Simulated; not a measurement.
# ZrCu: the cost of one run

Program: an electronic-structure code. Level of theory: DFT PBE, scalar-relativistic, plane waves, PAW. These are calculated values, not measurements.

## (1) The system as given

The structure is cubic, space group F-43m (No. 216). Conventional cell: a = 4.996 Å, b = 4.996 Å, c = 4.996 Å, α = 90.00°, β = 90.00°, γ = 90.00°. Zr (site symmetry -43m) is surrounded by 4 Cu at 2.16 Å. Around Cu (site symmetry -43m) lie 4 Zr at 2.16 Å.

As a file:

```
CELL_PARAMETERS angstrom
0.00000 2.49786 2.49786
2.49786 0.00000 2.49786
2.49786 2.49786 0.00000
ATOMIC_POSITIONS crystal
Zr 0.00000 0.00000 0.00000
Cu 0.25000 0.25000 0.25000
```

A structure generator made this guess: species swapped into a database cell of GaP (F-43m, No. 216), with Zr on the Ga sites and Cu on the P sites. The dimensions are guesses.

## (2) Probe: one point on a coarse mesh

The input, input.yaml:

```yaml
crystal:
  lattice:
    - [0.0, 2.49785583, 2.49785583]
    - [2.49785583, 0.0, 2.49785583]
    - [2.49785583, 2.49785583, 0.0]
  atoms:
    - { symbol: Zr, position: [0.0, 0.0, 0.0] }
    - { symbol: Cu, position: [0.25, 0.25, 0.25] }
basis:
  ecutwfc: 420
kpoints:
  mp_grid: { grid: [6, 6, 6] }
hamiltonian:
  xc: pbe
scf:
  occupations: { method: gaussian, width: 0.1 }
  lower_state_search: "off"
output:
  forces: true
  stress: true
  eigenvalues: true
```

Run with:

```bash
> dft run input.yaml --threads 1 --pin off --max-ram 2048MiB --backend cpu --events-out ev --progress --plain --runs-dir out
```

**Question.** How long does this run take on 1 thread of Arm Neoverse V1, shared host, and how much memory does it need?

About 1.1 s, with a peak of 0.27 GiB.
